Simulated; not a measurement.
# ReOs: the cost of one run

Computed with an electronic-structure code (DFT PBE, scalar-relativistic, plane waves, PAW, unless a step's input says otherwise).

## Step 1: The structure to begin with

The structure is tetragonal, space group P4/mmm (No. 123). Conventional cell: a = 2.825 Å, b = 2.825 Å, c = 3.703 Å, α = 90.00°, β = 90.00°, γ = 90.00°. Re (site symmetry 4/mmm) is surrounded by 8 Os at 2.72 Å and 4 Re at 2.82 Å. Os (site symmetry 4/mmm) has 8 Re at 2.72 Å and 4 Os at 2.82 Å as nearest neighbours.

Structure file:

```xyz
2
Lattice="2.8250 0.0000 0.0000 0.0000 2.8250 0.0000 0.0000 0.0000 3.7028" Properties=species:S:1:pos:R:3 pbc="T T T"
Re    1.4125    1.4125    1.8514
Os    0.0000    0.0000    0.0000
```

This is candidate A: CuAu (L1_0) type (P4/mmm, No. 123).

(A quick probe on a coarse mesh, which set the mesh and smearing, is not shown.)

## Step 3: Relaxing cell and atoms (candidate A)

Input file input.yaml:

```yaml
crystal:
  lattice:
    - [2.8249866577, 0.0, 0.0]
    - [0.0, 2.8249866577, 0.0]
    - [0.0, 0.0, 3.7027503692]
  atoms:
    - { symbol: Re, position: [0.5, 0.5, 0.5] }
    - { symbol: Os, position: [0.0, 0.0, 0.0] }
basis:
  ecutwfc: 420
kpoints:
  mp_grid: { grid: [20, 20, 16] }
hamiltonian:
  xc: pbe
scf:
  occupations: { method: gaussian, width: 0.1 }
output:
  forces: true
  stress: true
  eigenvalues: true
  write_density: true
  write_potential: true
  elf: true
  volumetric_format: npy
relax:
  adjacent_minimum: "off"
  f_tol: 0.01
  max_steps: 80
  cell: { stress_tol: 0.05 }
```

Started as:

```bash
> dft run input.yaml --threads 1 --pin off --max-ram 2560MiB --backend cpu --events-out ev --progress --plain --runs-dir out
```

What time and memory should one allow on 1 thread of Intel Xeon at 2.60GHz (Ice Lake), shared host?

About 85 s, with a peak of 0.66 GiB.
